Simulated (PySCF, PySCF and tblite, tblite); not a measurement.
# C5H10O2: a scan of pseudorotation, part 2 of 4

PySCF and tblite. Atoms count from 0. Earlier steps stand in the parts before.

## Step 7: Shieldings, coordinate held at 215.9: PBE0/pcSseg-1

What the job is given:

```
{"job": {"kind": "nmr", "xc": "PBE0", "basis": "pcSseg-1", "every": 2, "pop": false}, "charge": 0, "multiplicity": 1}
C      2.470029     0.343570     0.038884
O      1.312381    -0.184971     0.635820
C      0.231342    -0.342751    -0.249908
C     -0.913165    -1.082863     0.461592
C     -2.165491    -0.254330     0.122435
O     -1.791001     0.661208    -0.888900
C     -0.443406     0.985438    -0.662984
H      2.800040    -0.278562    -0.802160
H      2.310771     1.366067    -0.320291
H      3.236611     0.346904     0.811147
H      0.560340    -0.887059    -1.148977
H     -0.998865    -2.108590     0.110905
H     -0.710350    -1.091240     1.530672
H     -2.987278    -0.854076    -0.269796
H     -2.513982     0.295273     1.007892
H     -0.048211     1.423065    -1.579513
H     -0.342947     1.703107     0.166096
```

The log of the run:

```text
coarse grid: 13808 points
cycle   1  E = -346.3716395584  dE =  9.384e-01  |g| = 7.062e-01  |ddm| = 3.536e+00
cycle   2  E = -346.2831532246  dE =  8.849e-02  |g| = 1.010e+00  |ddm| = 1.386e+00
cycle   3  E = -346.4628501923  dE = -1.797e-01  |g| = 7.697e-02  |ddm| = 8.715e-01
cycle   4  E = -346.4638104231  dE = -9.602e-04  |g| = 3.151e-02  |ddm| = 6.514e-02
cycle   5  E = -346.4640415319  dE = -2.311e-04  |g| = 6.036e-03  |ddm| = 2.764e-02
cycle   6  E = -346.4640488502  dE = -7.318e-06  |g| = 1.263e-03  |ddm| = 5.329e-03
final grid: 132176 points
cycle   7  E = -346.5293794294  dE = -2.952e-05  |g| = 1.433e-02  |ddm| = 2.820e-02
cycle   8  E = -346.5293374403  dE =  4.199e-05  |g| = 2.111e-02  |ddm| = 2.087e-02
cycle   9  E = -346.5294174255  dE = -7.999e-05  |g| = 1.200e-03  |ddm| = 1.286e-02
cycle  10  E = -346.5294177453  dE = -3.198e-07  |g| = 1.715e-04  |ddm| = 1.191e-03
cycle  11  E = -346.5294177513  dE = -6.013e-09  |g| = 4.072e-05  |ddm| = 1.780e-04
cycle  12  E = -346.5294177516  dE = -2.871e-10  |g| = 1.741e-05  |ddm| = 4.338e-05
converged SCF energy = -346.5294177516

GIAO shielding tensors (ppm)
atom      isotropic    diamagn.    paramagn.     s11        s22        s33       span
  0 C      126.429     244.458    -118.029     94.978    101.433    182.877     87.899
  1 O      293.092     397.082    -103.989    268.178    270.545    340.554     72.376
  2 C      101.361     247.837    -146.476     64.467     91.864    147.753     83.285
  3 C      150.964     249.780     -98.816    115.560    161.117    176.216     60.655
  4 C      116.786     244.736    -127.951     74.392    104.824    171.140     96.748
  5 O      283.728     395.697    -111.969    199.269    283.773    368.143    168.874
  6 C      110.445     248.213    -137.767     76.667    105.886    148.783     72.116
  7 H       28.485      29.070      -0.585     24.860     26.089     34.505      9.645
  8 H       28.529      29.840      -1.311     24.192     26.752     34.643     10.451
  9 H       27.924      28.333      -0.409     23.893     25.373     34.507     10.614
 10 H       27.814      32.660      -4.846     25.554     27.417     30.469      4.915
 11 H       29.368      30.544      -1.176     25.029     27.703     35.372     10.343
 12 H       29.905      31.178      -1.274     25.859     28.811     35.044      9.185
 13 H       27.616      28.161      -0.545     23.150     26.218     33.481     10.331
 14 H       27.744      28.939      -1.196     22.787     26.893     33.551     10.764
 15 H       27.365      30.681      -3.316     22.957     27.728     31.410      8.453
 16 H       28.385      31.300      -2.915     23.687     28.714     32.754      9.067
```

Wall time 19 s (1 thread of Intel Xeon Platinum 8488C, shared host); peak memory 0.83 GiB.

This run: HOMO -7.14 eV, LUMO 1.38 eV; dipole 1.24 D.

## Step 8: Shieldings, coordinate held at 288: PBE0/pcSseg-1

What the job is given:

```
{"job": {"kind": "nmr", "xc": "PBE0", "basis": "pcSseg-1", "every": 2, "pop": false}, "charge": 0, "multiplicity": 1}
C      2.493458     0.249534    -0.093553
O      1.366057    -0.220421     0.603049
C      0.197028    -0.286714    -0.172254
C     -0.924450    -0.956193     0.625664
C     -2.178661    -0.370259    -0.014578
O     -1.830329     0.908946    -0.525638
C     -0.428811     1.085892    -0.492708
H      2.689364    -0.358656    -0.985006
H      2.376184     1.295126    -0.398296
H      3.332976     0.165420     0.593658
H      0.394953    -0.837055    -1.106993
H     -0.892707    -2.040872     0.570783
H     -0.826256    -0.647181     1.666070
H     -2.525116    -0.998824    -0.846666
H     -3.000834    -0.245609     0.695083
H     -0.107602     1.490959    -1.456707
H     -0.162832     1.796888     0.302510
```

The log of the run:

```text
coarse grid: 13808 points
cycle   1  E = -346.3692757833  dE =  9.397e-01  |g| = 7.146e-01  |ddm| = 3.501e+00
cycle   2  E = -346.2759085950  dE =  9.337e-02  |g| = 1.028e+00  |ddm| = 1.519e+00
cycle   3  E = -346.4625561054  dE = -1.866e-01  |g| = 7.722e-02  |ddm| = 9.705e-01
cycle   4  E = -346.4635246598  dE = -9.686e-04  |g| = 3.198e-02  |ddm| = 6.646e-02
cycle   5  E = -346.4637622827  dE = -2.376e-04  |g| = 6.160e-03  |ddm| = 2.846e-02
cycle   6  E = -346.4637696595  dE = -7.377e-06  |g| = 1.522e-03  |ddm| = 5.510e-03
final grid: 132176 points
cycle   7  E = -346.5285793507  dE = -2.816e-05  |g| = 1.432e-02  |ddm| = 2.763e-02
cycle   8  E = -346.5285369538  dE =  4.240e-05  |g| = 2.117e-02  |ddm| = 2.237e-02
cycle   9  E = -346.5286171311  dE = -8.018e-05  |g| = 1.205e-03  |ddm| = 1.399e-02
cycle  10  E = -346.5286174576  dE = -3.266e-07  |g| = 1.690e-04  |ddm| = 1.265e-03
cycle  11  E = -346.5286174634  dE = -5.759e-09  |g| = 4.502e-05  |ddm| = 1.854e-04
cycle  12  E = -346.5286174637  dE = -3.213e-10  |g| = 2.253e-05  |ddm| = 4.926e-05
converged SCF energy = -346.5286174637

GIAO shielding tensors (ppm)
atom      isotropic    diamagn.    paramagn.     s11        s22        s33       span
  0 C      126.060     244.442    -118.382     94.567    100.696    182.917     88.350
  1 O      295.148     396.535    -101.387    259.352    281.247    344.844     85.492
  2 C      102.115     247.152    -145.036     66.120     90.661    149.565     83.446
  3 C      149.855     249.198     -99.343    120.382    157.077    172.107     51.726
  4 C      116.519     244.063    -127.545     73.724    105.019    170.813     97.090
  5 O      303.904     395.993     -92.089    198.961    306.693    406.058    207.097
  6 C      110.945     247.336    -136.391     78.204    104.413    150.218     72.014
  7 H       28.461      29.149      -0.688     24.943     25.943     34.497      9.553
  8 H       28.484      29.687      -1.203     24.193     26.624     34.635     10.442
  9 H       27.875      28.224      -0.349     23.836     25.322     34.467     10.631
 10 H       27.713      32.709      -4.995     25.638     27.346     30.156      4.518
 11 H       29.684      30.553      -0.869     26.252     27.221     35.579      9.327
 12 H       29.625      31.294      -1.669     25.592     28.753     34.530      8.938
 13 H       27.709      28.943      -1.235     22.839     26.333     33.954     11.116
 14 H       27.456      27.820      -0.364     23.258     26.021     33.089      9.832
 15 H       27.347      30.620      -3.273     22.867     27.824     31.352      8.485
 16 H       27.965      31.176      -3.210     23.274     27.886     32.736      9.462
```

Wall time 19 s (1 thread of Intel Xeon Platinum 8488C, shared host); peak memory 0.83 GiB.

Key values: HOMO -7.08 eV, LUMO 1.35 eV; dipole 1.61 D.

## Step 9: Shieldings, coordinate held at 35.9: PBE0/pcSseg-1

What the job is given:

```
{"job": {"kind": "nmr", "xc": "PBE0", "basis": "pcSseg-1", "every": 2, "pop": false}, "charge": 0, "multiplicity": 1}
C      2.431990     0.370495     0.236380
O      1.188250    -0.085701     0.699217
C      0.235902    -0.328628    -0.311169
C     -0.923385    -1.131955     0.299921
C     -2.101184    -0.141049     0.334174
O     -1.580081     1.134655     0.027047
C     -0.472773     0.945105    -0.816468
H      2.877124    -0.344341    -0.468492
H      2.360694     1.347767    -0.254306
H      3.068710     0.458566     1.114350
H      0.718986    -0.860111    -1.145666
H     -1.158774    -2.011901    -0.293832
H     -0.632300    -1.441965     1.301419
H     -2.858060    -0.421910    -0.413750
H     -2.578924    -0.072198     1.311843
H     -0.797498     0.797343    -1.858438
H      0.148920     1.838015    -0.751882
```

The log of the run:

```text
coarse grid: 13808 points
cycle   1  E = -346.3648133828  dE =  9.477e-01  |g| = 7.292e-01  |ddm| = 3.514e+00
cycle   2  E = -346.2443534409  dE =  1.205e-01  |g| = 1.101e+00  |ddm| = 1.536e+00
cycle   3  E = -346.4631505445  dE = -2.188e-01  |g| = 8.062e-02  |ddm| = 1.010e+00
cycle   4  E = -346.4641938881  dE = -1.043e-03  |g| = 3.379e-02  |ddm| = 6.879e-02
cycle   5  E = -346.4644571550  dE = -2.633e-04  |g| = 6.842e-03  |ddm| = 2.953e-02
cycle   6  E = -346.4644665910  dE = -9.436e-06  |g| = 1.328e-03  |ddm| = 6.035e-03
final grid: 132176 points
cycle   7  E = -346.5294734647  dE = -3.000e-05  |g| = 1.427e-02  |ddm| = 2.773e-02
cycle   8  E = -346.5294316643  dE =  4.180e-05  |g| = 2.105e-02  |ddm| = 2.042e-02
cycle   9  E = -346.5295111719  dE = -7.951e-05  |g| = 1.455e-03  |ddm| = 1.277e-02
cycle  10  E = -346.5295116518  dE = -4.799e-07  |g| = 1.747e-04  |ddm| = 1.513e-03
cycle  11  E = -346.5295116577  dE = -5.916e-09  |g| = 5.028e-05  |ddm| = 1.888e-04
cycle  12  E = -346.5295116582  dE = -4.679e-10  |g| = 2.037e-05  |ddm| = 5.562e-05
converged SCF energy = -346.5295116582

GIAO shielding tensors (ppm)
atom      isotropic    diamagn.    paramagn.     s11        s22        s33       span
  0 C      127.307     244.030    -116.723     93.991    104.619    183.310     89.319
  1 O      288.479     397.954    -109.474    248.300    288.963    328.176     79.875
  2 C       99.387     246.706    -147.318     75.588     88.938    133.636     58.048
  3 C      149.337     249.581    -100.244    118.354    154.282    175.375     57.021
  4 C      116.442     243.810    -127.369     71.376    107.087    170.862     99.485
  5 O      279.615     396.183    -116.568    199.438    275.053    364.353    164.915
  6 C      113.106     246.475    -133.369     80.467    104.470    154.382     73.915
  7 H       28.650      29.076      -0.427     24.680     26.407     34.862     10.182
  8 H       28.381      29.813      -1.432     24.100     26.677     34.367     10.266
  9 H       27.927      28.460      -0.533     23.843     25.346     34.593     10.750
 10 H       28.003      32.796      -4.793     25.043     27.628     31.338      6.296
 11 H       29.560      30.511      -0.952     25.090     27.762     35.827     10.738
 12 H       29.657      30.952      -1.295     25.242     28.614     35.113      9.871
 13 H       28.082      28.444      -0.362     22.498     27.202     34.546     12.047
 14 H       27.352      28.399      -1.047     22.979     25.817     33.261     10.282
 15 H       28.537      30.532      -1.996     23.273     27.533     34.804     11.530
 16 H       27.347      30.617      -3.270     22.737     27.235     32.068      9.331
```

It took 20 s on 1 thread of Intel Xeon Platinum 8488C, shared host; peak memory 0.83 GiB.

Key values: HOMO -7.00 eV, LUMO 1.32 eV; dipole 2.13 D.

## Step 10: Shieldings, coordinate held at 108.1: PBE0/pcSseg-1

What the job is given:

```
{"job": {"kind": "nmr", "xc": "PBE0", "basis": "pcSseg-1", "every": 2, "pop": false}, "charge": 0, "multiplicity": 1}
C      2.332360     0.427877     0.364431
O      1.067077    -0.066333     0.717889
C      0.229328    -0.369081    -0.375099
C     -0.964784    -1.180675     0.133492
C     -1.983527    -0.097563     0.487317
O     -1.697507     1.031526    -0.322984
C     -0.461498     0.862706    -0.985253
H      2.863679    -0.279187    -0.286215
H      2.271929     1.396118    -0.145864
H      2.882645     0.547752     1.295606
H      0.807619    -0.912872    -1.137386
H     -1.337494    -1.826028    -0.661071
H     -0.688805    -1.781404     0.995505
H     -3.015226    -0.406670     0.296542
H     -1.887131     0.193076     1.540810
H     -0.638604     0.709826    -2.058722
H      0.129296     1.773602    -0.851339
```

The log of the run:

```text
coarse grid: 13808 points
cycle   1  E = -346.3654208560  dE =  9.454e-01  |g| = 7.303e-01  |ddm| = 3.488e+00
cycle   2  E = -346.2524240797  dE =  1.130e-01  |g| = 1.086e+00  |ddm| = 1.540e+00
cycle   3  E = -346.4637847989  dE = -2.114e-01  |g| = 7.819e-02  |ddm| = 1.001e+00
cycle   4  E = -346.4647584455  dE = -9.736e-04  |g| = 3.314e-02  |ddm| = 6.738e-02
cycle   5  E = -346.4650077234  dE = -2.493e-04  |g| = 6.923e-03  |ddm| = 2.908e-02
cycle   6  E = -346.4650167439  dE = -9.021e-06  |g| = 1.800e-03  |ddm| = 5.889e-03
final grid: 132176 points
cycle   7  E = -346.5297972553  dE = -2.756e-05  |g| = 1.481e-02  |ddm| = 2.811e-02
cycle   8  E = -346.5297523305  dE =  4.492e-05  |g| = 2.187e-02  |ddm| = 2.195e-02
cycle   9  E = -346.5298373268  dE = -8.500e-05  |g| = 1.375e-03  |ddm| = 1.382e-02
cycle  10  E = -346.5298377566  dE = -4.298e-07  |g| = 1.723e-04  |ddm| = 1.409e-03
cycle  11  E = -346.5298377624  dE = -5.859e-09  |g| = 4.617e-05  |ddm| = 1.867e-04
cycle  12  E = -346.5298377628  dE = -3.605e-10  |g| = 2.082e-05  |ddm| = 4.949e-05
converged SCF energy = -346.5298377628

GIAO shielding tensors (ppm)
atom      isotropic    diamagn.    paramagn.     s11        s22        s33       span
  0 C      127.611     244.016    -116.406     93.515    106.235    183.081     89.565
  1 O      290.891     398.643    -107.752    258.638    277.995    336.039     77.401
  2 C       99.116     246.990    -147.874     78.231     88.782    130.335     52.103
  3 C      148.969     249.359    -100.390    123.990    151.193    171.725     47.735
  4 C      115.111     243.354    -128.244     70.477    103.840    171.015    100.539
  5 O      297.604     395.791     -98.187    187.569    294.664    410.579    223.010
  6 C      112.569     245.548    -132.979     77.951    103.431    156.326     78.375
  7 H       28.686      29.092      -0.406     24.738     26.386     34.933     10.195
  8 H       28.313      29.793      -1.480     23.916     26.598     34.426     10.509
  9 H       27.884      28.548      -0.665     23.778     25.321     34.552     10.775
 10 H       27.952      32.671      -4.719     24.621     27.628     31.606      6.985
 11 H       29.697      30.552      -0.855     24.878     27.613     36.600     11.722
 12 H       29.751      30.707      -0.956     26.111     27.807     35.334      9.223
 13 H       27.552      27.929      -0.378     23.024     26.245     33.385     10.361
 14 H       27.476      29.476      -2.000     23.107     25.898     33.422     10.315
 15 H       27.934      30.301      -2.367     22.822     26.866     34.114     11.293
 16 H       27.284      30.492      -3.209     22.623     27.259     31.969      9.345
```

Wall time 19 s (1 thread of Intel Xeon Platinum 8488C, shared host); peak memory 0.8 GiB.

In short: HOMO -6.93 eV, LUMO 1.31 eV; dipole 2.14 D.

## Step 11: Shieldings, coordinate held at 180: PBE0/pcSseg-1

What the job is given:

```
{"job": {"kind": "nmr", "xc": "PBE0", "basis": "pcSseg-1", "every": 2, "pop": false}, "charge": 0, "multiplicity": 1}
C      2.396020     0.366084     0.220424
O      1.173983    -0.143924     0.689290
C      0.219295    -0.378012    -0.321162
C     -0.960494    -1.166817     0.269436
C     -2.084700    -0.127135     0.310740
O     -1.839142     0.723585    -0.787921
C     -0.447117     0.926900    -0.834267
H      2.855390    -0.315777    -0.506211
H      2.277878     1.349220    -0.248691
H      3.042575     0.457728     1.090865
H      0.694512    -0.925308    -1.148918
H     -1.228361    -1.996374    -0.382185
H     -0.703173    -1.543282     1.255859
H     -3.081129    -0.549982     0.186054
H     -2.041667     0.443900     1.248969
H     -0.181717     1.182646    -1.860713
H     -0.158229     1.749847    -0.162626
```

The log of the run:

```text
coarse grid: 13808 points
cycle   1  E = -346.3706665485  dE =  9.420e-01  |g| = 7.143e-01  |ddm| = 3.515e+00
cycle   2  E = -346.2743940528  dE =  9.627e-02  |g| = 1.035e+00  |ddm| = 1.403e+00
cycle   3  E = -346.4643198738  dE = -1.899e-01  |g| = 7.685e-02  |ddm| = 8.920e-01
cycle   4  E = -346.4652708460  dE = -9.510e-04  |g| = 3.193e-02  |ddm| = 6.517e-02
cycle   5  E = -346.4655072599  dE = -2.364e-04  |g| = 6.219e-03  |ddm| = 2.793e-02
cycle   6  E = -346.4655149493  dE = -7.689e-06  |g| = 1.352e-03  |ddm| = 5.501e-03
final grid: 132176 points
cycle   7  E = -346.5302943271  dE = -2.901e-05  |g| = 1.423e-02  |ddm| = 2.675e-02
cycle   8  E = -346.5302534828  dE =  4.084e-05  |g| = 2.087e-02  |ddm| = 2.053e-02
cycle   9  E = -346.5303319367  dE = -7.845e-05  |g| = 1.274e-03  |ddm| = 1.258e-02
cycle  10  E = -346.5303322966  dE = -3.599e-07  |g| = 1.662e-04  |ddm| = 1.254e-03
cycle  11  E = -346.5303323020  dE = -5.477e-09  |g| = 4.290e-05  |ddm| = 1.698e-04
cycle  12  E = -346.5303323024  dE = -3.171e-10  |g| = 1.856e-05  |ddm| = 4.605e-05
converged SCF energy = -346.5303323024

GIAO shielding tensors (ppm)
atom      isotropic    diamagn.    paramagn.     s11        s22        s33       span
  0 C      127.337     244.367    -117.029     94.542    104.509    182.961     88.419
  1 O      285.125     398.021    -112.896    243.147    273.367    338.860     95.712
  2 C      101.638     248.055    -146.417     69.500     93.016    142.397     72.897
  3 C      147.766     248.508    -100.743    117.999    156.326    168.972     50.973
  4 C      116.100     246.231    -130.131     75.718    104.897    167.686     91.968
  5 O      274.688     395.388    -120.700    191.209    265.871    366.984    175.775
  6 C      107.781     247.371    -139.590     73.634    103.185    146.524     72.890
  7 H       28.605      29.076      -0.472     24.849     26.297     34.668      9.819
  8 H       28.604      29.875      -1.271     24.188     26.872     34.751     10.563
  9 H       28.004      28.497      -0.494     23.906     25.458     34.647     10.741
 10 H       27.842      32.780      -4.938     25.325     27.192     31.010      5.686
 11 H       29.605      30.326      -0.721     24.696     27.900     36.218     11.523
 12 H       29.881      30.684      -0.804     25.870     28.456     35.316      9.446
 13 H       27.670      28.294      -0.624     23.333     26.088     33.590     10.257
 14 H       27.992      29.860      -1.869     23.361     26.849     33.765     10.405
 15 H       27.302      30.299      -2.997     22.933     27.399     31.574      8.640
 16 H       28.071      31.140      -3.068     22.812     28.883     32.520      9.707
```

It took 22 s on 1 thread of Intel Xeon Platinum 8488C, shared host; peak memory 0.83 GiB.

This run: HOMO -7.19 eV, LUMO 1.40 eV; dipole 1.51 D.

## Step 12: Shieldings, coordinate held at 251.9: PBE0/pcSseg-1

What the job is given:

```
{"job": {"kind": "nmr", "xc": "PBE0", "basis": "pcSseg-1", "every": 2, "pop": false}, "charge": 0, "multiplicity": 1}
C      2.499207     0.269922    -0.070544
O      1.365267    -0.217832     0.603010
C      0.213848    -0.299224    -0.196536
C     -0.915098    -0.983016     0.581616
C     -2.186223    -0.346096     0.007260
O     -1.793696     0.779628    -0.768566
C     -0.435298     1.058260    -0.529532
H      2.719779    -0.332319    -0.960212
H      2.373105     1.315039    -0.373397
H      3.326577     0.194334     0.632206
H      0.435281    -0.842484    -1.129532
H     -0.903065    -2.063462     0.465203
H     -0.786213    -0.741645     1.636188
H     -2.724557    -1.027576    -0.658887
H     -2.869711    -0.021372     0.801048
H     -0.034818     1.538009    -1.423805
H     -0.313604     1.730937     0.333836
```

The log of the run:

```text
coarse grid: 13808 points
cycle   1  E = -346.3713434928  dE =  9.374e-01  |g| = 7.080e-01  |ddm| = 3.508e+00
cycle   2  E = -346.2831084055  dE =  8.824e-02  |g| = 1.011e+00  |ddm| = 1.466e+00
cycle   3  E = -346.4628046344  dE = -1.797e-01  |g| = 7.703e-02  |ddm| = 9.273e-01
cycle   4  E = -346.4637700834  dE = -9.654e-04  |g| = 3.147e-02  |ddm| = 6.577e-02
cycle   5  E = -346.4640007077  dE = -2.306e-04  |g| = 6.050e-03  |ddm| = 2.802e-02
cycle   6  E = -346.4640080056  dE = -7.298e-06  |g| = 1.313e-03  |ddm| = 5.390e-03
final grid: 132176 points
cycle   7  E = -346.5288353836  dE = -2.861e-05  |g| = 1.456e-02  |ddm| = 2.694e-02
cycle   8  E = -346.5287916304  dE =  4.375e-05  |g| = 2.152e-02  |ddm| = 2.218e-02
cycle   9  E = -346.5288742931  dE = -8.266e-05  |g| = 1.171e-03  |ddm| = 1.393e-02
cycle  10  E = -346.5288745998  dE = -3.067e-07  |g| = 1.753e-04  |ddm| = 1.206e-03
cycle  11  E = -346.5288746062  dE = -6.357e-09  |g| = 3.939e-05  |ddm| = 1.785e-04
cycle  12  E = -346.5288746065  dE = -2.625e-10  |g| = 1.750e-05  |ddm| = 4.372e-05
converged SCF energy = -346.5288746065

GIAO shielding tensors (ppm)
atom      isotropic    diamagn.    paramagn.     s11        s22        s33       span
  0 C      126.001     244.380    -118.379     94.579    100.507    182.917     88.338
  1 O      297.731     396.585     -98.854    266.455    282.541    344.198     77.743
  2 C      102.123     247.168    -145.045     65.571     90.382    150.416     84.845
  3 C      151.214     249.788     -98.573    118.857    158.910    175.875     57.018
  4 C      117.350     243.327    -125.977     74.379    105.112    172.559     98.180
  5 O      300.687     395.990     -95.303    203.536    303.550    394.976    191.440
  6 C      111.667     248.133    -136.466     78.997    106.995    149.010     70.013
  7 H       28.433      29.106      -0.673     24.883     25.944     34.471      9.587
  8 H       28.456      29.730      -1.273     24.153     26.598     34.618     10.466
  9 H       27.872      28.226      -0.353     23.846     25.313     34.458     10.612
 10 H       27.847      32.652      -4.806     25.657     27.567     30.315      4.658
 11 H       29.538      30.613      -1.075     25.925     27.277     35.413      9.488
 12 H       29.730      31.456      -1.727     25.602     28.906     34.681      9.079
 13 H       27.601      28.424      -0.823     22.865     26.268     33.670     10.805
 14 H       27.498      28.040      -0.542     22.992     26.306     33.196     10.204
 15 H       27.380      30.742      -3.361     22.956     27.776     31.407      8.451
 16 H       28.258      31.310      -3.051     23.727     28.183     32.865      9.138
```

Wall time 19 s (1 thread of Intel Xeon Platinum 8488C, shared host); peak memory 0.83 GiB.

In short: HOMO -7.08 eV, LUMO 1.37 eV; dipole 1.36 D.

(Part 2 of 4 ends here.)
